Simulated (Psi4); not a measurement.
**AlBNH4F (SMILES [NH2][AlH][BH]F) at HF/jun-cc-pVDZ**

Aim: the vertical ionisation energy of AlBNH4F at HF/jun-cc-pVDZ, from 2 runs. 

The results are computed with Psi4 1.11.

### Step 1. The structure to begin with

AlBNH4F has 8 atoms, charge 0, and is taken as a singlet. As SMILES, `[NH2][AlH][BH]F`. The coordinates come from a PBE0-D4/def2-TZVP relaxation. This is one conformer, not always the lowest.

Bond lengths: N1–Al2 1.770 Å, Al2–B3 2.169 Å, B3–F4 1.330 Å, N1–H5 1.008 Å, N1–H6 1.008 Å, Al2–H7 1.590 Å, B3–H8 1.208 Å. Angles: N1–Al2–B3 116.8°, Al2–B3–F4 118.5°, N1–Al2–H7 116.9°, B3–Al2–H7 126.3°, Al2–N1–H5 125.6°, Al2–N1–H6 124.3°, Al2–B3–H8 127.4°, F4–B3–H8 114.1°, H5–N1–H6 110.2°.

### Step 2. The energy at HF/jun-cc-pVDZ

Contents of calc.inp:

```
memory 1.6 GB

molecule mol {
  0 1
  N     -1.034900     1.238000     0.178100
  Al     0.358400     0.247200     0.637000
  B      0.824000    -1.438600    -0.645900
  F      0.022100    -1.693000    -1.675500
  H     -1.365500     2.050100     0.674400
  H     -1.614500     1.063500    -0.627700
  H      1.149400     0.679500     1.946200
  H      1.753200    -2.203800    -0.542400
  symmetry c1
}

set basis jun-cc-pVDZ
set puream true
set scf_type pk

e_tot, wfn = energy('hf', return_wfn=True)
print_variables()
```

On the command line:

```bash
$ psi4 -i calc.inp -o calc.out -n 1
```

calc.out:

```text
[...]
  Running in c1 symmetry.
[...]
  Nuclear repulsion =  128.701780416363988
[...]
  Multiplicity = 1
[...]
  Nalpha       = 19
  Nbeta        = 19
[...]
    Number of basis functions: 96
[...]
   @RHF iter   1:  -422.74708597921040   -1.21339e+00   5.83380e-03 ADIIS/DIIS
[...]
   @RHF iter   8:  -422.88859056463019   -4.32456e-08   3.92620e-07 DIIS
[...]
    Orbital Energies [Eh]
    ---------------------
    Doubly Occupied:
       1A    -58.461640     2A    -26.309595     3A    -15.536250
       4A     -7.666184     5A     -4.879639     6A     -3.194533
       7A     -3.193145     8A     -3.191734     9A     -1.617791
      10A     -1.109510    11A     -0.783239    12A     -0.697409
      13A     -0.667793    14A     -0.639218    15A     -0.609297
      16A     -0.569456    17A     -0.464669    18A     -0.399142
      19A     -0.378557
[...]
  @RHF Final Energy:  -422.88859056463019
   => Energetics <=
    Nuclear Repulsion Energy =            128.7017804163639880
    One-Electron Energy =                -842.4431256045016880
    Two-Electron Energy =                 290.8527546235075647
    Total Energy =                       -422.8885905646301921
[...]
 Multipole Moments:
 ------------------------------------------------------------------------------------
     Multipole            Electronic (a.u.)      Nuclear  (a.u.)        Total (a.u.)
 ------------------------------------------------------------------------------------
 L = 1.  Multiply by 2.5417464519 to convert [e a0] to [Debye]
 Dipole X            :          1.2230256           -1.2650672           -0.0420416
 Dipole Y            :         -4.2629680            4.5014775            0.2385095
 Dipole Z            :         -3.0053954            3.1839499            0.1785545
 Magnitude           :                                                    0.3008920
[...]
```

Run time: 6.9 s. Hardware: 1 thread of Intel Xeon at 2.60GHz (Ice Lake), shared host; peak memory 0.44 GiB.

### Step 3. The doublet cation

Contents of calc.in:

```
memory 1600 mb

molecule {
  1 2
  N     -1.034900     1.238000     0.178100
  Al     0.358400     0.247200     0.637000
  B      0.824000    -1.438600    -0.645900
  F      0.022100    -1.693000    -1.675500
  H     -1.365500     2.050100     0.674400
  H     -1.614500     1.063500    -0.627700
  H      1.149400     0.679500     1.946200
  H      1.753200    -2.203800    -0.542400
  units angstrom
  symmetry c1
}

set {
  basis     jun-cc-pVDZ
  reference uhf
  puream    true
  scf_type  pk
  maxiter   100
}

energy_value, wavefunction = energy('scf', return_wfn=True)
print_variables()
```

On the command line:

```bash
$ psi4 -i calc.in -o calc.out -n 1
```

calc.out:

```text
[...]
  Running in c1 symmetry.
[...]
  Nuclear repulsion =  128.701780416363988
[...]
  Multiplicity = 2
[...]
  Nalpha       = 19
  Nbeta        = 18
[...]
    Number of basis functions: 96
[...]
   @UHF iter   1:  -422.38547385078283   -8.51776e-01   5.84019e-03 DIIS/ADIIS
[...]
   @UHF iter  11:  -422.55105911029631   -1.22741e-07   8.29706e-07 DIIS
[...]
   @S^2 Observed:                7.744394261E-01
[...]
    Orbital Energies [Eh]
    ---------------------
    Alpha Occupied:
       1A    -58.733883     2A    -26.577295     3A    -15.729782
       4A     -7.986026     5A     -5.148435     6A     -3.466005
       7A     -3.461575     8A     -3.459155     9A     -1.879198
      10A     -1.297587    11A     -1.052283    12A     -0.970191
      13A     -0.918744    14A     -0.898117    15A     -0.825657
      16A     -0.805052    17A     -0.722704    18A     -0.684406
      19A     -0.583970
    Alpha Virtual:
      20A     -0.207756    21A     -0.100558    22A     -0.090448
      23A     -0.079403    24A     -0.067380    25A     -0.062874
[...]
  @UHF Final Energy:  -422.55105911029631
   => Energetics <=
    Nuclear Repulsion Energy =            128.7017804163639880
    One-Electron Energy =                -833.0927843451227091
    Two-Electron Energy =                 281.8399448184623566
    Total Energy =                       -422.5510591102963076
  UHF NO Occupations:
  HONO-2 :   17  A 1.9971606
  HONO-1 :   18  A 1.9914534
  HONO-0 :   19  A 1.0000000
  LUNO+0 :   20  A 0.0085466
  LUNO+1 :   21  A 0.0028394
[...]
 Multipole Moments:
 ------------------------------------------------------------------------------------
     Multipole            Electronic (a.u.)      Nuclear  (a.u.)        Total (a.u.)
 ------------------------------------------------------------------------------------
 L = 1.  Multiply by 2.5417464519 to convert [e a0] to [Debye]
 Dipole X            :          2.2120187           -1.2650672            0.9469515
 Dipole Y            :         -4.7960408            4.5014775           -0.2945632
 Dipole Z            :         -2.5529301            3.1839499            0.6310197
 Magnitude           :                                                    1.1754448
[...]
```

Run time: 7.2 s. Hardware: 1 thread of Intel Xeon at 2.60GHz (Ice Lake), shared host; peak memory 0.45 GiB.

### Step 4. Results

Level: HF/jun-cc-pVDZ.

| quantity | value |
| --- | --- |
| singlet AlBNH4F: total energy | -422.88859 Eh |
| singlet AlBNH4F: dipole moment | 0.76 D |
| singlet AlBNH4F: HOMO energy | -10.30 eV |
| singlet AlBNH4F: LUMO energy | 0.49 eV |
| singlet AlBNH4F: HOMO–LUMO gap | 10.79 eV |
| doublet cation: total energy | -422.55106 Eh |
| doublet cation: HOMO energy (highest over α and β) | -15.89 eV |
| doublet cation: LUMO energy (lowest over α and β) | -8.14 eV |
| doublet cation: ⟨S²⟩ | 0.774 |
| vertical ionisation energy (to the doublet cation) | 9.185 eV |

Removing an electron at fixed nuclei costs 9.18 eV (886 kJ/mol). −ε(HOMO) before ionisation, 10.30 eV, is 1.12 eV above this ionisation energy.
